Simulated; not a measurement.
# LiPS3: a trial structure relaxed

Where does LiPS3 go from the start given, V3AsC type (Cmcm, No. 63)?

Program: an electronic-structure code. Level of theory: DFT PBE, scalar-relativistic, plane waves, PAW. These are calculated values, not measurements.

## (1) The starting structure

The structure is orthorhombic, space group Cmcm (No. 63). Conventional cell: a = 3.661 Å, b = 11.868 Å, c = 9.011 Å, α = 90.00°, β = 90.00°, γ = 90.00°. Li (site symmetry m2m) has 8 S at 2.96 to 3.05 Å as nearest neighbours. Around P (site symmetry 2/m) lie 6 S at 2.32 to 2.43 Å. Around S (site symmetry m) lie 2 P at 2.43 Å and 3 Li at 2.97 to 3.05 Å. S (site symmetry m2m) has 2 P at 2.32 Å and 2 Li at 2.96 Å as nearest neighbours.

As a file:

```
Li P S
1.0
     1.83047   -5.93382    0.00000
     1.83047    5.93382    0.00000
     0.00000    0.00000    9.01075
Li P S
2 2 6
Direct
  0.24400 0.75600 0.75000
  0.75600 0.24400 0.25000
  0.50000 0.50000 0.50000
  0.50000 0.50000 0.00000
  0.87170 0.12830 0.55200
  0.12830 0.87170 0.05200
  0.12830 0.87170 0.44800
  0.87170 0.12830 0.94800
  0.54800 0.45200 0.75000
  0.45200 0.54800 0.25000
```

## (2) Probe: one point at the start

Input file input.yaml:

```yaml
crystal:
  lattice:
    - [1.8304729676, -5.9338222159, 0.0]
    - [1.8304729676, 5.9338222159, 0.0]
    - [0.0, 0.0, 9.0107489625]
  atoms:
    - { symbol: Li, position: [0.244, 0.756, 0.75] }
    - { symbol: Li, position: [0.756, 0.244, 0.25] }
    - { symbol: P, position: [0.5, 0.5, 0.5] }
    - { symbol: P, position: [0.5, 0.5, 0.0] }
    - { symbol: S, position: [0.8717, 0.1283, 0.552] }
    - { symbol: S, position: [0.1283, 0.8717, 0.052] }
    - { symbol: S, position: [0.1283, 0.8717, 0.448] }
    - { symbol: S, position: [0.8717, 0.1283, 0.948] }
    - { symbol: S, position: [0.548, 0.452, 0.75] }
    - { symbol: S, position: [0.452, 0.548, 0.25] }
basis:
  ecutwfc: 420
kpoints:
  mp_grid: { grid: [6, 6, 2] }
hamiltonian:
  xc: pbe
scf:
  occupations: { method: gaussian, width: 0.1 }
  lower_state_search: "off"
output:
  forces: true
  stress: true
  eigenvalues: true
```

The run is started by

```bash
dft run input.yaml --threads 1 --pin off --max-ram 2560MiB --backend cpu --events-out ev --progress --plain --runs-dir out
```

Standard output:

```text
[... 35 lines left out ...]
SCF 1 converged in 7 iterations: F = -7333.784510 eV  dr2 = 4.01e-8
SCF converged after 7 iterations
Free energy (F): -7333.784510 eV
Harris-Foulkes:  -7333.784510 eV  (|F-HF|=1.07e-9)
Internal energy: -7333.748818 eV  (E = F + TS)
E sigma→0 (E₀):  -7333.766664 eV
Entropy (-TS):   -0.035692 eV (-3.569 meV/atom)
Fermi energy:    4.639637 eV
--- Per-component energies (eV) ---
  E_band       = -208.191477
  E_kinetic    = 808.259066
  E_local      = -1141.122773  (includes V_loc(G=0)·N_el)
  E_nonlocal   = 169.186612
  E_hartree    = 344.349972
  E_xc         = -719.442575
  E_vxc        = -663.989810  (∫ρ·V_xc dr)
  E_paw        = -4780.850984  (= ΣΔE_a)
  E_vpaw       = -69.224939  (= ΣTr[D̂ρ^β])
  E_aug_tail   = 0.000045  (compensation charges beyond the density's cutoff)
  E_ewald      = -2014.128181
  E_smearing   = -0.035692  (= −TS)
  E_closure    = -0.000000  (closes the sum)
  Σ components = -7333.784510   (vs F -7333.784510, Δ=0.00e0)
--- Forces (eV/Å), atoms counted from 1 ---
  atom   1  Li     0.00000000     0.33996460     0.00000000
  atom   2  Li     0.00000000    -0.33996460     0.00000000
  atom   3  P      0.00000000    -0.00000000    -0.00000000
  atom   4  P      0.00000000     0.00000000     0.00000000
  atom   5  S      0.00000000     0.16038788    -0.51482705
  atom   6  S      0.00000000    -0.16038788    -0.51482705
  atom   7  S      0.00000000    -0.16038788     0.51482705
  atom   8  S      0.00000000     0.16038788     0.51482705
  atom   9  S      0.00000000    -1.05724749     0.00000000
  atom  10  S      0.00000000     1.05724749     0.00000000
  max |Σ_I F_I| component: 3.94e-31 eV/Å
--- Stress (GPa, compression-positive) ---
      -10.374630       0.000000       0.000000
        0.000000      -2.611881       0.000000
        0.000000       0.000000      -6.377355
  P = ⅓ Tr σ = -6.4546 GPa (-64.546 kbar)
--- Band table (eV; the first three rows and the last of 26) ---
  k-point 0: bands = ["-41.3657", "-41.3657", "-10.3302", "-9.5553", "-8.0323", "-7.2989", "-7.1140", "-6.7483", "-4.0182", "-2.8530", "-1.7087", "0.5217", "0.8963", "1.1459", "1.4197", "1.9180", "2.0158", "2.6965", "2.8997", "3.0138", "3.1980", "3.6997", "3.9950", "4.2075", "4.3815", "4.5637", "4.8357", "5.4866", "5.8293", "7.0695", "7.3859", "8.3363", "8.4756", "9.7926", "10.8522", "10.8835"]
  k-point 1: bands = ["-41.3657", "-41.3657", "-10.0322", "-10.0322", "-7.2983", "-7.2983", "-7.1910", "-7.1910", "-3.7902", "-3.7902", "0.1663", "0.1663", "0.6910", "0.6910", "1.7453", "1.7453", "2.2693", "2.2693", "2.9580", "2.9580", "3.1080", "3.1080", "4.0538", "4.0538", "4.4271", "4.4271", "4.8919", "4.8919", "6.9016", "6.9016", "8.3407", "8.3407", "9.3097", "9.3097", "10.6463", "10.6463"]
  k-point 2: bands = ["-41.3656", "-41.3655", "-10.0992", "-9.2949", "-7.9430", "-7.2075", "-7.0135", "-6.8302", "-4.4408", "-3.0250", "-1.5794", "-0.3175", "0.0385", "0.6511", "1.3318", "1.3416", "1.8198", "2.7932", "2.8707", "3.3482", "3.5448", "3.8673", "4.0130", "4.2440", "4.3641", "4.5520", "4.7764", "6.1850", "6.3114", "7.5762", "7.5949", "7.9369", "7.9566", "10.2600", "10.5383", "10.8767"]
  k-point 25: bands = ["-41.3657", "-41.3657", "-9.9382", "-9.9382", "-7.5921", "-7.5921", "-7.2070", "-7.2070", "-3.4390", "-3.4390", "0.4346", "0.4346", "0.5989", "0.5989", "1.5660", "1.5660", "1.8618", "1.8618", "3.4147", "3.4147", "3.4436", "3.4436", "4.1931", "4.1931", "4.4300", "4.4300", "4.6168", "4.6168", "6.6705", "6.6705", "7.7439", "7.7439", "9.3356", "9.3356", "9.8604", "9.8604"]
```

Wall time 13 s (1 thread of Arm Neoverse V1, shared host); peak memory 0.5 GiB.

Read-out: pressure -6.5 GPa, largest force 1.06 eV/Å, gap on this mesh none (metal). Stress or forces are large, so a loose relaxation on a coarse mesh comes first.

[end of part 1 of 3]
